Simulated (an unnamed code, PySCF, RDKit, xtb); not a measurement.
# C4H10BFSi: which of the isomers drawn lies lowest?

Which of a sample of isomers of C4H10BFSi is the most stable in the gas at 298.15 K, and what are its properties? The sample is small against all isomers, and the most stable one of this formula need not be in it.

Plan: many cheap relaxations first (GFN2-xTB), then density-functional screening, relaxation at B3LYP/def2-SVP, vibrations (at GFN2-xTB) and a final energy. The numbers are computed, not measured.

## 1. Drawing up candidates

Isomers were taken from a list of plausible structures; this is a sample, not all of them. That gives 10 candidates.

```tsv
label	SMILES	spin
c069	C[SiH2]C/C=C/BF	singlet
c076	C=C(F)CCB[SiH3]	singlet
c084	B[Si@@H]1C[C@@]1(F)CC	singlet
c306	B/C(C)=C(/[SiH3])CF	singlet
c307	C[C@H](F)/C=C/B[SiH3]	singlet
c407	CB([SiH3])/C(C)=C\F	singlet
c796	C=CC[SiH2]CBF	singlet
c861	C=C(C)B[SiH2]CF	singlet
c937	B[SiH2][C@H](C=C)CF	singlet
c943	FB[SiH2]C1CCC1	singlet
```

Candidates are built by distance geometry, with a force field where one applies, in up to four conformers (letters a to d).

Q: Predict the outcome of this search (final energies at CCSD(T)/def2-SVP + MP2/def2-TZVPP - MP2/def2-SVP).

| quantity | value |
| --- | --- |
| lowest structure found | C[SiH2]C/C=C/BF, singlet |
| next finalist | C=CC[SiH2]CBF, singlet, 3.5 kcal/mol higher in G |
| share at equilibrium, among the finalists | 99.7 % |
| dipole moment (PBE0/def2-SVPD) | 2.62 D |
| HOMO energy (PBE0/def2-SVPD) | -7.65 eV |
| LUMO energy (PBE0/def2-SVPD) | -1.48 eV |
| HOMO–LUMO gap (PBE0/def2-SVPD) | 6.17 eV |
| lowest excitation (TD-PBE0/def2-SVPD) | 5.56 eV (f = 0.269) |
| lowest triplet excitation, same level, Tamm-Dancoff | 3.62 eV |
| vertical ionisation energy | 9.48 eV |
| vertical electron affinity | -0.23 eV (unbound: the value depends on the basis) |
| vertical triplet less singlet | +3.58 eV |

The search ends on `C[SiH2]C/C=C/BF`. The margin of 3.5 kcal/mol over the next finalist is beyond the usual error of the last level; it says nothing of structures that weren't ranked. GFN2-xTB, HF/STO-3G, r2SCAN-D4/def2-SVP, B3LYP/def2-SVP, HF/def2-SVP and MP2/def2-SVP already put its bonding pattern lowest among the structures in one piece. 4 minima inside the window were never screened. The search is not exhaustive (a finite list of starts, one conformer a finalist), so a lower isomer can't be ruled out. Only 10 drawn patterns were tried, so whole families of isomers are missing, and the result ranks this sample alone. The lowest isomer need not be the one that is made and kept in a bottle, which depends on barriers.

Hardware: 64 of the runs behind this (inputs of 17 atoms) on 4 threads of Arm Neoverse V1. One program was a development build of the unnamed code.
